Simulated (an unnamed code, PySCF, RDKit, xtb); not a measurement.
# Solving C2H3BSn, step by step

Only the formula C2H3BSn is given. Aim: find the structure of lowest free energy at 298.15 K, then its properties.

The funnel: GFN2-xTB relaxations, single points with a density functional, relaxations at B3LYP-D3(BJ)/def2-SVP, harmonic vibrations, and a last energy at a higher level. All values are calculated.

6 further runs of the same task are left out: 6 set aside as unsound or not needed.

## Step 1: Candidates

A program enumerates the bonding patterns with one Lewis structure each (two rings at most, one unusual centre or charged pair), with their diastereomers. O–O, O–halogen and N–halogen bonds and N–N–N chains are not drawn. That gives 32 candidates.

c028 C#C[B]=[SnH2]; c030 B=C=[C]=[SnH2]; c163 B=[C]=[Sn]=[CH2]; c243 [B]1=[C]2[CH2][Sn@H]12; c261 [BH]=[Sn]1[CH]=[CH]1; c299 B#C[CH]=[SnH2]; c368 B[C]1=[Sn]=[CH]1; c372 B=C[C]#[SnH]; c373 B1[C]2=[SnH][C@H]12; c452 [B]1=[Sn]2[CH2][C@H]12; c455 B1[CH]=[Sn]=[CH]1; c526 [CH]#[Sn][B]=C; c614 C1=[C]2[SnH2][B]12; c620 C=B[C]#[SnH]; c634 [BH]1[C]2=[CH][Sn@H]12; c645 [BH]=[Sn]=[C]=C; c650 [B]1=[SnH][CH]=C1; c673 B=[CH][Sn]#[CH]; c682 [B]#[Sn][CH]=C; c734 [CH]1=[Sn]2[CH2][B]12; c744 C=[C]1[B]=[SnH]1; c757 B1=[C]2[SnH2][C@H]12; c766 C1[B]2[SnH]=[C]12; c807 B1=[CH][SnH]=[CH]1; c819 [SnH2]=[C]1B=C1; c830 [CH2]=[Sn]1[B]=[CH]1; c881 [BH]1[C@@H]2[CH]=[Sn]12; c906 [BH]=[SnH][C]#C; c918 C[C]1=[Sn]=[B]1; c956 B=[C]1[CH]=[SnH]1; c971 [B]1=[Sn]=[CH]C1; c999 B#[C][SnH]=[CH2].

Candidates are built by distance geometry, with a force field where one applies, in up to four conformers (letters a to d). 16 starts with atoms placed at random are added, to find patterns that the rules miss.

## Step 2: Cheap relaxation of all starts

All 48 starts are relaxed the same way. One of them, c614a (enumerated, embedded by distance geometry and UFF), in full:

Input file start.xyz:

```xyz
7
c614a
C     -1.219059    -0.744307    -0.031153
C      0.099445    -1.166513     0.322191
B     -0.120492    -0.436455    -1.052404
Sn    -0.424931     0.877142     0.546637
H     -2.294782    -1.010521     0.013350
H      1.003393     1.758545     0.927000
H     -1.765738     1.058156     1.641053
```

Command:

```bash
$ xtb start.xyz --gfn 2 --opt
```

Log, cut to the lines that bear on the results:

```text
* xtb version 6.7.1
[...]
          :  # basis functions                  25          :
[...]
          :  # electrons                        18          :
[...]
          :  Hamiltonian                  GFN2-xTB          :
[...]
          :  net charge                          0          :
          :  unpaired electrons                  0          :
[...]
   *** convergence criteria satisfied after 20 iterations ***
[...]
   *** GEOMETRY OPTIMIZATION CONVERGED AFTER 49 ITERATIONS ***
[...]
   *** convergence criteria satisfied after 3 iterations ***
[...]
         ::                     SUMMARY                     ::
         :::::::::::::::::::::::::::::::::::::::::::::::::::::
         :: total energy              -9.040713734429 Eh    ::
         :: gradient norm              0.000702287700 Eh/a0 ::
         :: HOMO-LUMO gap              1.921026042683 eV    ::
         ::.................................................::
         :: SCC energy                -9.203423772388 Eh    ::
         :: -> isotropic ES            0.017882996453 Eh    ::
         :: -> anisotropic ES          0.003842659220 Eh    ::
         :: -> anisotropic XC          0.006276901260 Eh    ::
         :: -> dispersion             -0.004047552389 Eh    ::
         :: repulsion energy           0.162710037959 Eh    ::
         :: add. restraining           0.000000000000 Eh    ::
         :: total charge               0.000000000000 e     ::
         :::::::::::::::::::::::::::::::::::::::::::::::::::::
[...]
         9        2.0000           -0.3466262              -9.4322 (HOMO)
        10                         -0.2760298              -7.5112 (LUMO)
[...]
          | TOTAL ENERGY               -9.040713734429 Eh   |
          | GRADIENT NORM               0.000702287700 Eh/α |
          | HOMO-LUMO GAP               1.921026042683 eV   |
           -------------------------------------------------
[...]
```

## Step 3: Distinct minima at GFN2-xTB

45 of the 48 relaxations converged; 16 ended on a minimum already found. 29 distinct structures remain, the lowest 22 here:

```
label             start               SMILES after     spin  energy (kcal/mol)           note
 c595            random         [BH2][C][C][SnH] ‡  singlet                0.0               
c368a             drawn       [BH2][C]1[CH][Sn]1 ‡  singlet                6.4               
c243a             drawn     [BH]1[C]2[CH2][Sn]12 ‡  singlet               10.8  bonds changed
 c804  random and drawn       [SnH][C]1[BH][CH]1 ‡  singlet               10.8               
c734a             drawn     [CH]1[B]2[CH2][Sn]12 ‡  singlet               13.9               
c455a             drawn     [BH]1[CH]2[Sn][CH]12 ‡  singlet               15.6  bonds changed
c881a  drawn and random       [BH]1[CH][CH][Sn]1 ‡  singlet               15.9  bonds changed
 c959            random       [Sn][C]1[BH][CH2]1 ‡  singlet               19.4               
c614a             drawn         [CH][C][BH][SnH] ‡  singlet               20.8  bonds changed
c757a             drawn       [SnH][B]1[CH][CH]1 ‡  singlet               21.3  bonds changed
 c861            random       [Sn][C]1[BH2][CH]1 ‡  singlet               21.8               
c299a             drawn       [BH]1[C][CH][SnH]1 ‡  singlet               23.9  bonds changed
c918a             drawn        [CH3][C]1[B][Sn]1 ‡  singlet               26.9               
c744a             drawn         [CH2][C][B][SnH] ‡  singlet               31.6  bonds changed
 c657            random       [B]1[CH][CH2][Sn]1 ‡  singlet               33.4               
c971a             drawn     [CH2]1[B]2[Sn][CH]12 ‡  singlet               34.5  bonds changed
 c633            random         [CH2][B][C][SnH] ‡  singlet               50.7               
 c878  random and drawn       [SnH][BH]1[C][CH]1 ‡  singlet               58.3               
c807a  drawn and random       [B]1[CH][SnH][CH]1 ‡  singlet               61.4               
 c021            random       [BH]1[CH][C][SnH]1 ‡  singlet               62.5               
c163a             drawn           B=[C]=[Sn]=[CH2]  singlet               72.6               
 c218            random  [BH]1[C][C][Sn]1.[H][H] ‡  singlet               74.6     fell apart
```

‡ marks the bonded skeleton alone, with all bonds drawn single: no Lewis structure was assigned that passes a check against the bond lengths.

## Step 4: Screening with a density functional

A choice of the minima (the low ones first, few conformers of a pattern, up to a cap) and the lowest that fell apart get a single point at r2SCAN-D4/def2-SVP on the tight-binding geometry, and one at HF/STO-3G for comparison. The lowest singlets are also tried as triplets at the same geometry (label ending in t). The first, c595:

Input file input.yaml:

```yaml
crystal:
  periodic: [false, false, false]
  atoms:
    - {symbol: C, position_ang: [-0.685371, -0.135389, -0.300497]}
    - {symbol: C, position_ang: [-0.651756, 0.917401, 0.330117]}
    - {symbol: B, position_ang: [-0.714583, -1.412935, -1.070933]}
    - {symbol: Sn, position_ang: [-0.775335, 2.710918, 1.501702]}
    - {symbol: H, position_ang: [-0.341871, -2.401647, -0.567237]}
    - {symbol: H, position_ang: [0.902004, 3.185250, 0.958974]}
    - {symbol: H, position_ang: [-1.122288, -1.418857, -2.168025]}
basis:
  gaussian:
    orbitals: def2-SVP
hamiltonian:
  xc: r2scan
  dispersion: d4
scf:
  lower_state_search: off
```

Command:

```bash
$ dft run input.yaml --threads 2 --pin off --max-ram 4350MiB --events-out events.jsonl --progress --plain --runs-dir runs
```

Log, cut to the lines that bear on the results:

```text
Warning: RAYON_NUM_THREADS=2 ignored (pool sized by the plan → 2); use --threads N
Functional definition: r2SCAN
  name "r2SCAN"
[...]
935 factors; their error is unknown
[...]
mean field -8625.80346611 eV, -316.9924305999 hartree, gradient 6.7e-6 eV, S^2 0.000000; 0 other end points of the search recorded, 0 dependent functions left out
reference -8625.80347755 eV, -316.9924310203 hartree; 21, 21 occupied and 62, 62 virtual orbitals, 935 factors
Total energy: -8625.83755869 eV, -316.9936834791 hartree
Checks for a lower state left out: stability, starts, cluster_reference, orbital_swaps, neighbouring_geometries, increment
```

It took 1.1 s on 2 threads of Arm Neoverse V2, shared host.

Relative energies in kcal/mol, each column from its lowest structure that stays in one piece:

```
 label                     SMILES     spin  GFN2-xTB  HF/STO-3G  r2SCAN-D4/def2-SVP
 c734a     [CH]1[B]2[CH2][Sn]12 ‡  singlet      13.9        0.0                 0.0
 c243a     [BH]1[C]2[CH2][Sn]12 ‡  singlet      10.8        8.2                 8.2
 c368a       [BH2][C]1[CH][Sn]1 ‡  singlet       6.4        7.4                16.7
 c881a       [BH]1[CH][CH][Sn]1 ‡  singlet      15.9        6.4                21.6
 c455a     [BH]1[CH]2[Sn][CH]12 ‡  singlet      15.6        6.1                24.9
 c918a        [CH3][C]1[B][Sn]1 ‡  singlet      26.9       41.9                31.1
  c804       [SnH][C]1[BH][CH]1 ‡  singlet      10.8        7.3                32.0
 c757a       [SnH][B]1[CH][CH]1 ‡  singlet      21.3       17.0                32.8
  c959       [Sn][C]1[BH][CH2]1 ‡  singlet      19.4       34.9                35.9
  c861       [Sn][C]1[BH2][CH]1 ‡  singlet      21.8       34.5                38.8
  c595         [BH2][C][C][SnH] ‡  singlet       0.0       11.5                40.2
 c299a       [BH]1[C][CH][SnH]1 ‡  singlet      23.9       51.1                47.4
 c614a         [CH][C][BH][SnH] ‡  singlet      20.8       35.4                50.8
c243at     [BH]1[C]2[CH2][Sn]12 ‡  triplet         –          –                59.6
c734at     [CH]1[B]2[CH2][Sn]12 ‡  triplet         –          –                62.4
c368at       [BH2][C]1[CH][Sn]1 ‡  triplet         –          –                64.2
  c218  [BH]1[C][C][Sn]1.[H][H] ‡  singlet      74.6       88.6                80.3
```

‡ marks the bonded skeleton alone, with all bonds drawn single: no Lewis structure was assigned that passes a check against the bond lengths.

## Step 5: A second chance for lost patterns

Some ordinary bonding patterns rearranged or fell apart under GFN2-xTB. Their starts are relaxed at r2SCAN-D4/def2-SVP instead (label ending in r). The first, c030ar:

Input file input.yaml:

```yaml
crystal:
  periodic: [false, false, false]
  atoms:
    - symbol: C
      position_ang: [0.225794, -1.520328, -0.753535]
    - symbol: C
      position_ang: [0.063773, -0.523738, 0.053326]
    - symbol: B
      position_ang: [-1.014063, -1.606204, -1.835761]
    - symbol: Sn
      position_ang: [-0.135147, 0.886156, 1.259441]
    - symbol: H
      position_ang: [-3.225764, -0.036725, -0.165784]
    - symbol: H
      position_ang: [-1.754053, 1.305091, 1.868086]
    - symbol: H
      position_ang: [1.236041, 1.840835, 1.824457]
basis:
  gaussian:
    orbitals: def2-SVP
hamiltonian:
  xc: r2scan
  dispersion: d4
scf:
  lower_state_search: "off"
relax:
  f_tol: 0.01
```

Command:

```bash
$ dft run input.yaml --threads 2 --pin off --max-ram 4350MiB --events-out events.jsonl --progress --plain --runs-dir runs
```

Log, cut to the lines that bear on the results:

```text
Warning: RAYON_NUM_THREADS=2 ignored (pool sized by the plan → 2); use --threads N
[...]
[... 2 set-up lines as earlier in the session ...]
[...]
935 factors; their error is unknown
[...]
mean field -8617.15206339 eV, -316.6744974143 hartree, gradient 2.7e-6 eV, S^2 0.000000; 0 other end points of the search recorded, 0 dependent functions left out
[...]
reference -8617.15207510 eV, -316.6744978446 hartree; 21, 21 occupied and 62, 62 virtual orbitals, 935 factors
[...]
Atom 3 at    -0.652643     0.976892     1.097671 Å, force    -0.000026     0.001239    -0.000792 eV/Å
Atom 4 at    -2.054688    -0.172702    -1.497836 Å, force    -0.000532     0.000148    -0.000349 eV/Å
Atom 5 at    -1.178828     0.680430     2.706234 Å, force    -0.000235    -0.000390    -0.000788 eV/Å
Atom 6 at     0.710779     2.022417     1.087884 Å, force     0.000421    -0.000242     0.000338 eV/Å
Dipole moment:    -0.219975     0.599992     0.240820 e Å
Checks for a lower state left out: stability, starts, cluster_reference, orbital_swaps, neighbouring_geometries, increment
```

It took 38 s on 2 threads of Arm Neoverse V2, shared host.

Energies at r2SCAN-D4/def2-SVP after that relaxation, from the lowest structure of the screen (which was not relaxed at this level):

```
 label                  SMILES     spin  energy (kcal/mol)
c030ar  [C]1[BH-]2[SnH2][C+]12  singlet               81.1
```

## Step 6: Relaxing the best candidates

3 candidates are relaxed at B3LYP-D3(BJ)/def2-SVP (chosen among the lowest in one piece). The first, c734a:

Input file input.yaml:

```yaml
crystal:
  periodic: [false, false, false]
  atoms:
    - symbol: C
      position_ang: [-1.363898, -0.417330, -0.971175]
    - symbol: C
      position_ang: [-0.309112, 0.351893, 1.395532]
    - symbol: B
      position_ang: [-1.315763, -0.153688, 0.413638]
    - symbol: Sn
      position_ang: [0.678379, 0.285473, -0.806836]
    - symbol: H
      position_ang: [-2.033932, -0.773222, -1.730207]
    - symbol: H
      position_ang: [0.131825, -0.322462, 2.122929]
    - symbol: H
      position_ang: [-0.413960, 1.342416, 1.826760]
basis:
  gaussian:
    orbitals: def2-SVP
hamiltonian:
  xc: {name: B3LYP}
  dispersion: d3bj
scf:
  lower_state_search: "off"
relax:
  f_tol: 0.003
```

Command:

```bash
$ dft run input.yaml --threads 2 --pin off --max-ram 4350MiB --events-out events.jsonl --progress --plain --runs-dir runs
```

Log, cut to the lines that bear on the results:

```text
Warning: RAYON_NUM_THREADS=2 ignored (pool sized by the plan → 2); use --threads N
[...]
Functional definition: B3LYP
  name "B3LYP"
[...]
1036 factors; integrals over basis functions are off by at most 3.1e-4 eV
[...]
mean field -8629.26873906 eV, -317.1197770320 hartree, gradient 1.9e-6 eV, S^2 0.000000; 0 other end points of the search recorded, 0 dependent functions left out
[...]
Atom 3 at     0.660651     0.273587    -0.835754 Å, force    -0.000950    -0.000522    -0.000628 eV/Å
Atom 4 at    -2.021490    -0.775020    -1.767114 Å, force     0.002649     0.001062     0.000814 eV/Å
Atom 5 at     0.153466    -0.340657     2.134288 Å, force     0.000322     0.000750     0.000863 eV/Å
Atom 6 at    -0.410127     1.372002     1.829228 Å, force     0.000558    -0.000033     0.001222 eV/Å
Dipole moment:     0.285753     0.077229    -0.094475 e Å
Checks for a lower state left out: stability, starts, cluster_reference, orbital_swaps, neighbouring_geometries, increment
```

Run time: 11 s. Hardware: 2 threads of Arm Neoverse V2, shared host.

Energy change by step (eV): 0.0000, -0.0370, -0.0460, -0.0494, -0.0494, -0.0504, -0.0504.

After the run. Bond lengths: C1–B3 1.407 Å, C2–B3 1.477 Å, C1–Sn4 2.164 Å, B3–Sn4 2.346 Å, C1–H5 1.085 Å, C2–H6 1.096 Å, C2–H7 1.096 Å. Angles: C1–B3–C2 142.5°, C1–B3–Sn4 64.9°, C2–B3–Sn4 77.6°, B3–C1–Sn4 79.0°, C1–Sn4–B3 36.1°, B3–C1–H5 146.2°, Sn4–C1–H5 134.7°, B3–C2–H6 121.2°, B3–C2–H7 121.2°, H6–C2–H7 113.0°.

## Step 7: Ranking at B3LYP-D3(BJ)/def2-SVP

```
label     spin  r2SCAN-D4/def2-SVP (kcal/mol)  B3LYP-D3(BJ)/def2-SVP, relaxed (kcal/mol)  time
c734a  singlet                            0.0                                        0.0  11 s
c243a  singlet                            8.2                                        7.7  14 s
c368a  singlet                           16.7                                        8.9  20 s
```

c734a: Bond lengths: C1–B3 1.407 Å, C2–B3 1.477 Å, C1–Sn4 2.164 Å, B3–Sn4 2.346 Å, C1–H5 1.085 Å, C2–H6 1.096 Å, C2–H7 1.096 Å. Angles: C1–B3–C2 142.5°, C1–B3–Sn4 64.9°, C2–B3–Sn4 77.6°, B3–C1–Sn4 79.0°, C1–Sn4–B3 36.1°, B3–C1–H5 146.2°, Sn4–C1–H5 134.7°, B3–C2–H6 121.2°, B3–C2–H7 121.2°, H6–C2–H7 113.0°.

c243a: Bond lengths: C1–C2 1.394 Å, C1–B3 1.392 Å, C1–Sn4 2.258 Å, B3–Sn4 2.339 Å, C2–H5 1.098 Å, C2–H6 1.098 Å, B3–H7 1.188 Å. Angles: C2–C1–B3 156.5°, C2–C1–Sn4 80.9°, B3–C1–Sn4 75.6°, C1–B3–Sn4 69.2°, C1–Sn4–B3 35.2°, C1–C2–H5 120.4°, C1–C2–H6 120.4°, C1–B3–H7 153.3°, Sn4–B3–H7 137.5°, H5–C2–H6 114.2°.

c368a: Bond lengths: C1–C2 1.310 Å, C1–B3 1.482 Å, C1–Sn4 2.296 Å, C2–Sn4 2.184 Å, B3–H5 1.209 Å, B3–H6 1.209 Å, C2–H7 1.090 Å. Angles: C1–C2–Sn4 77.8°, C2–C1–B3 158.4°, C2–C1–Sn4 68.4°, B3–C1–Sn4 90.0°, C1–Sn4–C2 33.9°, C1–C2–H7 136.0°, Sn4–C2–H7 146.3°, C1–B3–H5 119.4°, C1–B3–H6 119.4°, H5–B3–H6 120.5°.

## Step 8: Vibrations and thermal terms

The lowest few in one piece go on as finalists. Harmonic vibrations at B3LYP-D3(BJ)/def2-SVP test each finalist and give the zero-point energy and the thermal terms. The first, c734a:

Input file input.yaml:

```yaml
crystal:
  periodic: [false, false, false]
  atoms:
    - {symbol: C, position_ang: [-1.384097, -0.422118, -0.963421]}
    - {symbol: C, position_ang: [-0.343318, 0.348697, 1.441508]}
    - {symbol: B, position_ang: [-1.281546, -0.143412, 0.411905]}
    - {symbol: Sn, position_ang: [0.660651, 0.273587, -0.835754]}
    - {symbol: H, position_ang: [-2.021490, -0.775020, -1.767114]}
    - {symbol: H, position_ang: [0.153466, -0.340657, 2.134288]}
    - {symbol: H, position_ang: [-0.410127, 1.372002, 1.829228]}
basis:
  gaussian:
    orbitals: def2-SVP
magnetization:
  spin_polarized: false
  initial_magnetization: 0
hamiltonian:
  xc: {name: B3LYP}
  dispersion: d3bj
scf:
  lower_state_search: off
phonons: {}
```

Command:

```bash
$ dft run input.yaml --threads 2 --pin off --max-ram 4350MiB --events-out events.jsonl --progress --plain --runs-dir runs
```

Log, cut to the lines that bear on the results:

```text
Warning: RAYON_NUM_THREADS=2 ignored (pool sized by the plan → 2); use --threads N
[... 2 set-up lines as earlier in the session ...]
[...]
1034 factors; integrals over basis functions are off by at most 3.5e-4 eV
[...]
mean field -8629.31878825 eV, -317.1216163057 hartree, gradient 4.5e-6 eV, S^2 0.000000; 0 other end points of the search recorded, 0 dependent functions left out
[...]
Atom 5 at     0.153466    -0.340657     2.134288 Å, force     0.000326     0.000725     0.000881 eV/Å
Atom 6 at    -0.410127     1.372002     1.829228 Å, force     0.000549    -0.000052     0.001214 eV/Å
Dipole moment:     0.285753     0.077229    -0.094476 e Å
Vibrations: 236.82 331.12 463.96 572.67 616.84 774.10 784.42 836.23 869.23 1004.10 1396.88 1582.75 3118.41 3193.92 3303.37 cm⁻¹, zero-point energy 1.183109 eV
Checks for a lower state left out: stability, starts, cluster_reference, orbital_swaps, neighbouring_geometries, increment
```

Wall time 55 s (2 threads of Arm Neoverse V2, shared host).

## Step 9: Zero-point energy and free-energy terms

At 298.15 K and 1 atm, ideal gas, rigid rotor and harmonic oscillator:

```
label                  SMILES     spin  point group  lowest mode (cm⁻¹)  zero-point (kcal/mol)  G − E (kcal/mol)
c734a  [CH]1[B]2[CH2][Sn]12 ‡  singlet           Cs                 237                   27.3               9.2
c243a  [BH]1[C]2[CH2][Sn]12 ‡  singlet           Cs                 237                   26.6               8.5
c368a    [BH2][C]1[CH][Sn]1 ‡  singlet           Cs                 164                   25.2               7.0
```

‡ marks the bonded skeleton alone, with all bonds drawn single: no Lewis structure was assigned that passes a check against the bond lengths.

## Step 10: Energies at the top level

Single points at CCSD(T)/def2-TZVP on the refined geometries decide the order.

c734a, CCSD(T)/def2-TZVP:

input.yaml, as its differences from that of step 8:

```diff
@@ -1 +1,4 @@
+basis:
+  gaussian:
+    orbitals: def2-TZVP
 crystal:
@@ -10,13 +13,5 @@
     - {symbol: H, position_ang: [-0.410127, 1.372002, 1.829228]}
-basis:
-  gaussian:
-    orbitals: def2-SVP
-magnetization:
-  spin_polarized: false
-  initial_magnetization: 0
-hamiltonian:
-  xc: {name: B3LYP}
-  dispersion: d3bj
-scf:
-  lower_state_search: off
-phonons: {}
+correlation:
+  method: ccsd_t
+  frozen_orbitals: {H: 0, B: 1, C: 1, Sn: 4}
+total_charge: 0
```

Command:

```bash
$ dft run input.yaml --threads 2 --pin off --max-ram 4350MiB --events-out events.jsonl --progress --plain --runs-dir runs
```

Log, cut to the lines that bear on the results:

```text
Warning: RAYON_NUM_THREADS=2 ignored (pool sized by the plan → 2); use --threads N
Functional definition: HF
  name "HF"
[...]
1218 factors; integrals over basis functions are off by at most 1.0e-3 eV
[...]
mean field -8585.18348064 eV, -315.4996736671 hartree, gradient 1.5e-6 eV, S^2 0.000000; 0 other end points of the search recorded, 0 dependent functions left out
7 core orbitals not correlated: weight in the atoms' cores, before any rotation towards them, 1.000 or more for the frozen orbitals, at most 0.000 for the correlated occupied ones
reference -8585.18348064 eV, -315.4996736671 hartree; 14, 14 occupied and 140, 140 virtual orbitals, 1218 factors
second order -19.84753206 eV of doubles, -0.00000000 eV of singles
cycle   1  -19.27975435 eV  change    5.7e-1 eV  update   1.3e-1
[...]
cycle  11  -19.95219232 eV  change   -9.8e-6 eV  update   1.6e-5
perturbative correction -0.99832493 eV, -0.0366877643 hartree
Total energy: -8606.13399788 eV, -316.2695909749 hartree
```

Run time: 47 s. Hardware: 2 threads of Arm Neoverse V2, shared host; peak memory 1.4 GiB.

[end of part 1 of 2]
